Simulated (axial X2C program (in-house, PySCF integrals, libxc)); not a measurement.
# GaBe: bond curves with and without spin–orbit coupling, part 2 of 2

Computed with an in-house X2C program for linear molecules on PySCF integrals; all-electron X2C, Ga dyall-cv3z, Be dyall-cv3z. The steps go on from the part before.

## Step 9: PBE0, 2c

State followed: Ω = 1/2 (excess of +ω over −ω: ω = 1/2). The scan is laid around 2.422 Å, a first estimate of the minimum, and this SCF restarts from the orbitals of the search.

Output at 2.422 Å:

```text
two-component X2C + atomic mean field  PBE0
basis functions 162  fitting functions 874  grid points 5083
iter        total energy     max residual
   1      -1957.694724424     9.86e-05
   2      -1957.694724512     6.02e-05
   3      -1957.694724772     2.63e-04
   4      -1957.694724949     1.98e-04
   5      -1957.694724996     3.17e-05
   6      -1957.694725007     3.21e-05
   7      -1957.694725012     8.74e-06
converged
one-electron -2780.21775826  Coulomb 874.64895085  exact exchange -19.26426311  xc functional -59.30939387  nuclear repulsion 27.09247488  atomic mean-field constant -0.64473551
```

Along the bond, energies from the lowest point:

| R (Å) | E (eV) | μ (D) | HOMO (eV) | LUMO (eV) | iterations |
| --- | --- | --- | --- | --- | --- |
| 2.107 | 0.2141 | 0.14 | -4.66 | -2.98 | 40 |
| 2.204 | 0.0808 | 0.11 | -4.52 | -2.87 | 26 |
| 2.277 | 0.0266 | 0.07 | -4.43 | -2.81 | 23 |
| 2.349 | 0.0021 | 0.03 | -4.35 | -2.74 | 20 |
| 2.422 | 0.0000 | -0.03 | -4.27 | -2.69 | 7 |
| 2.507 | 0.0182 | -0.09 | -4.19 | -2.63 | 20 |
| 2.591 | 0.0516 | -0.15 | -4.13 | -2.57 | 19 |
| 2.700 | 0.0689 | -1.76 | -3.97 | -2.38 | 29 |
| 2.834 | 0.1063 | -1.99 | -3.95 | -2.34 | 16 |
| 3.027 | 0.1901 | -2.22 | -3.94 | -2.30 | 16 |

Dipoles are positive if Be is the positive end.

Outer spinors at the reference distance:

```tsv
ω	occupied	ε (eV)	atomic character	λ mixture
3/2	yes	-22.64	100% Ga d	85% δ, 15% π
1/2	yes	-22.61	100% Ga d	63% π, 37% σ
-1/2	yes	-22.60	100% Ga d	55% π, 45% σ
-3/2	yes	-22.59	100% Ga d	79% δ, 21% π
-5/2	yes	-22.20	100% Ga d	100% δ
-3/2	yes	-22.17	100% Ga d	79% π, 21% δ
-1/2	yes	-22.17	100% Ga d	55% σ, 45% π
1/2	yes	-22.17	100% Ga d	63% σ, 37% π
5/2	yes	-22.16	100% Ga d	100% δ
3/2	yes	-22.16	100% Ga d	85% π, 15% δ
-1/2	yes	-11.01	67% Ga s, 17% Be s, 12% Be p	100% σ
1/2	yes	-10.22	68% Ga s, 18% Be s, 11% Be p	100% σ
-1/2	yes	-6.39	43% Be s, 38% Ga p, 12% Ga s	100% σ
1/2	yes	-6.10	50% Be s, 29% Ga p, 10% Ga s	100% σ
1/2	yes	-4.27	61% Ga p, 36% Be p	98% π, 2% σ
-3/2	no	-2.69	58% Ga p, 39% Be p	100% π
1/2	no	-2.39	49% Be p, 36% Ga p, 9% Be s	99% σ, 1% π
-1/2	no	-2.35	49% Be p, 27% Ga p, 18% Be s	99% σ, 1% π
-1/2	no	-2.13	53% Ga p, 45% Be p	99% π, 1% σ
```

PBE0 fields in the half plane through the axis: z from -2.4 to 4.8 Å across, distance from the axis 0.15 to 2.25 Å upwards; Ga lies at z = 0 and Be at z = 2.422 Å; the ELF is damped to zero where the density is low.

log10 density (e/bohr³). Ten even steps from ' ' (-4.30 ) to '@' (1.37 ):
```
    ......::::::::::::::::::::::::::::......      
  ......::::::::----::::::::::::::::::::::....    
  ....::::----------------------------::::::....  
....::::----==========--------------------::::....
..::::----======++====================----::::....
..::----====++++**++++==================----::::..
..::----==++**##%%##**++======++++++====----::::..
::::--====++**%%@@%%**++++++++**%%**======----::..
```

ELF. Ten even steps from '0' (0.00 ) to '9' (1.00 ):
```
0000123322111124454310000
0002345543222356777652000
0024566655333468899886200
0146776655444689999998520
0367765323345789999999740
1477752121235786359999861
2577632464125850001999972
2677523727315815990799973
```

No constants are quoted: the solution changes its character somewhere along the scan, so the fit is set aside.

## Step 10: HF, 2c

The SCF at the reference distance of 2.422 Å:

```text
two-component X2C + atomic mean field  HF
basis functions 162  fitting functions 874  grid points 5083
iter        total energy     max residual
   1      -1956.178120472     2.81e-01
   2      -1956.200573008     1.30e-02
   3      -1956.202080542     2.87e-02
   4      -1956.203348444     9.01e-03
   5      -1956.205767232     2.00e-02
   6      -1956.207993695     3.92e-02
   7      -1956.209703358     4.74e-02
   8      -1956.211901106     2.80e-02
   9      -1956.213365842     6.43e-03
  10      -1956.213709739     8.92e-03
  11      -1956.214506220     6.42e-03
  12      -1956.214928245     2.88e-03
  13      -1956.215561436     5.81e-03
  14      -1956.215940458     7.02e-03
  15      -1956.216208730     3.24e-03
  16      -1956.216280104     7.26e-04
  17      -1956.216305432     1.07e-03
  18      -1956.216317749     6.97e-04
  19      -1956.216324733     2.33e-04
  20      -1956.216327189     2.31e-04
  21      -1956.216327710     1.14e-04
  22      -1956.216327788     2.04e-05
  23      -1956.216327804     1.78e-05
  24      -1956.216327810     1.33e-05
  25      -1956.216327811     3.15e-06
  26      -1956.216327812     2.36e-06
converged
one-electron -2780.85371183  Coulomb 875.44408149  exact exchange -77.25443684  xc functional 0.00000000  nuclear repulsion 27.09247488  atomic mean-field constant -0.64473551
```

Re = 2.517 Å, ωe = 300 cm⁻¹, ωexe = 6.81 cm⁻¹, Be = 0.3338 cm⁻¹, De = 0.275 eV, μ = -0.39 D.

## Step 11: BP86, 2c

Output at 2.422 Å:

```text
two-component X2C + atomic mean field  BP86
basis functions 162  fitting functions 874  grid points 5083
iter        total energy     max residual
   1      -1958.282597158     1.13e-01
   2      -1958.285558001     1.36e-02
   3      -1958.285618261     2.88e-02
   4      -1958.286488386     3.33e-03
   5      -1958.286550331     2.56e-03
   6      -1958.286581174     6.87e-04
   7      -1958.286611317     2.24e-03
   8      -1958.286628565     1.16e-03
   9      -1958.286631970     2.46e-04
  10      -1958.286632338     7.72e-05
  11      -1958.286632548     1.24e-04
  12      -1958.286632714     1.17e-04
  13      -1958.286632762     4.25e-05
  14      -1958.286632767     2.94e-06
converged
one-electron -2779.83967081  Coulomb 874.23765818  exact exchange 0.00000000  xc functional -79.13235950  nuclear repulsion 27.09247488  atomic mean-field constant -0.64473551
```

No constants are quoted: the solution changes its character somewhere along the scan, so the fit is set aside.

## Step 12: Correlated methods, 2c

Correlated methods: 15 electrons correlated (frozen shells, counted by type: Ga 3 s, 2 p; Be 1 s), 239 virtual spinors in MP2, 90 natural virtuals in coupled cluster.

Output of the correlated part at 2.422 Å:

```text
correlated 15  virtual 239  natural virtual 90  E(MP2) -0.557709111  MP2 remainder -0.049593288
iter   CCSD correlation   residual
   1     -0.468802038   1.59e-01
   2     -0.487573723   7.91e-02
   3     -0.490715714   5.02e-02
   4     -0.491356394   2.86e-02
   5     -0.493015673   1.68e-02
   6     -0.493375227   9.09e-03
   7     -0.493410035   4.61e-03
   8     -0.493587484   2.82e-03
   9     -0.493514308   1.81e-03
  10     -0.493556946   1.24e-03
  11     -0.493525987   9.84e-04
  12     -0.493541463   8.11e-04
  13     -0.493544617   6.05e-04
  14     -0.493547454   3.74e-04
  15     -0.493550912   2.17e-04
  16     -0.493552667   1.17e-04
  17     -0.493552978   7.19e-05
  18     -0.493554198   4.45e-05
  19     -0.493553652   2.36e-05
  20     -0.493554047   1.26e-05
  21     -0.493553725   6.90e-06
  22     -0.493553744   4.76e-06
(T) -0.013651814  T1 0.0611  D1 0.1575  max T2 0.100
```

MP2: No constants are quoted: the reference is strongly spin-contaminated.

CCSD: No constants are quoted: the lowest point is the long end of the scan.

CCSD(T): No constants are quoted: the lowest point is the long end of the scan.

## Step 13: A higher determinant, 2c

State: Ω = 3/2 (excess of +ω over −ω: ω = 3/2).

Output at the reference distance:

```text
two-component X2C + atomic mean field  PBE0
basis functions 162  fitting functions 874  grid points 5083
iter        total energy     max residual
   1      -1957.692843126     5.25e-05
   2      -1957.692843182     4.65e-05
   3      -1957.692843434     1.27e-04
   4      -1957.692843509     6.80e-05
   5      -1957.692843566     2.28e-05
   6      -1957.692843578     2.62e-05
   7      -1957.692843583     7.63e-06
converged
one-electron -2780.15986222  Coulomb 874.59094525  exact exchange -19.26363079  xc functional -59.30803519  nuclear repulsion 27.09247488  atomic mean-field constant -0.64473551
```

| R (Å) | E above the lowest PBE0 point (eV) |
| --- | --- |
| 2.107 | 0.264 |
| 2.204 | 0.130 |
| 2.277 | 0.076 |
| 2.349 | 0.052 |
| 2.422 | 0.051 |
| 2.507 | 0.071 |
| 2.591 | 0.108 |
| 2.700 | 0.169 |
| 2.834 | 0.254 |

Re = 2.388 Å, ωe = 356 cm⁻¹, ωexe = 4.19 cm⁻¹, Be = 0.3708 cm⁻¹, μ = -0.02 D.

## Step 14: The 2c curves together

Energy (eV) of the followed determinant, 2c, from each level's lowest point:

| R (Å) | PBE0 (jumps) | HF | MP2 (spin-contaminated) | CCSD | CCSD(T) | BP86 (jumps) |
| --- | --- | --- | --- | --- | --- | --- |
| 2.107 | 0.214 | 0.383 | 0.299 | n/a | n/a | 0.204 |
| 2.204 | 0.081 | 0.198 | 0.178 | 0.225 | 0.190 | 0.075 |
| 2.277 | 0.027 | 0.106 | 0.111 | 0.150 | 0.125 | 0.023 |
| 2.349 | 0.002 | 0.047 | 0.062 | 0.094 | 0.076 | 0.000 |
| 2.422 | 0.000 | 0.014 | 0.029 | 0.053 | 0.040 | 0.000 |
| 2.507 | 0.018 | 0.000 | 0.008 | 0.021 | 0.013 | 0.020 |
| 2.591 | 0.052 | 0.006 | 0.000 | 0.005 | 0.000 | 0.056 |
| 2.700 | 0.069 | 0.033 | 0.006 | 0.000 | 0.000 | 0.116 |
| 2.834 | 0.106 | 0.079 | 0.033 | n/a | n/a | 0.201 |
| 3.027 | 0.190 | 0.143 | 0.097 | n/a | n/a | 0.258 |

Time for the job: 3.3 min (1 thread of Arm Neoverse V2, shared host); peak memory 0.94 GiB.

## Step 15: Constants

This closing draws on all 2 parts.

Lowest determinant that the search found at its distance, spin-free: M_S = 1/2, Λ = 1 (beyond closed shells: π+α).

Lowest determinant that the search found at its distance, 2c: Ω = 1/2 (excess of +ω over −ω: ω = 1/2).

| Hamiltonian | level | Re (Å) | ωe (cm⁻¹) | De (eV) | μ (D) |
| --- | --- | --- | --- | --- | --- |
| spin-free | PBE0 | 2.389 | 354 | 0.695 | 0.00 |
| spin-free | HF | 2.442 | 294.0 | 0.180 | 0.23 |
| spin-free | CCSD(T) | 2.488 | 283.8 | 0.336 | n/a |
| spin-free | BP86 | 2.384 | 354 | 0.787 | -0.06 |
| 2c | HF | 2.517 | 300 | 0.275 | -0.39 |

Dipoles are positive if Be is the positive end. No constants: spin-free MP2 (the reference is strongly spin-contaminated); spin-free CCSD (too few points lie around the minimum for a second fit to confirm the first); 2c PBE0 (the solution changes its character somewhere along the scan, so the fit is set aside); 2c MP2 (the reference is strongly spin-contaminated); 2c CCSD (the lowest point is the long end of the scan); 2c CCSD(T) (the lowest point is the long end of the scan); 2c BP86 (the solution changes its character somewhere along the scan, so the fit is set aside). Spin-free ⟨S²⟩ is off its pure value at HF 1.38.

Time per point (s) on 1 thread of Arm Neoverse V2, shared host (2c runs); the times are rough: HF 0.48.

**Reading.** At HF, going from spin-free to two-component changes Re by +75 mÅ, ωe by +2.1 %; the two runs may stand on different determinants, so this isn't spin–orbit coupling alone. It costs about 2.2 times the time. De moves by +0.10 eV; both De rest on single-determinant atoms, which can miss part of an open shell's spin–orbit lowering.

De refers to Ga + Be, each in the lowest determinant found, which need not be this curve's own limit. Each curve is one determinant whose occupation by symmetry is held fixed; it was picked as the lowest of a PBE0 search that is not exhaustive. Dissociation energies refer to the lowest single-determinant-based atoms at the same level and basis. CCSD and (T) use frozen natural virtuals with an MP2 correction for the truncation. The spin-free determinant is spin-contaminated at some levels. T1 at Re is 0.055 (Lee–Taylor), above the customary mark of 0.02.
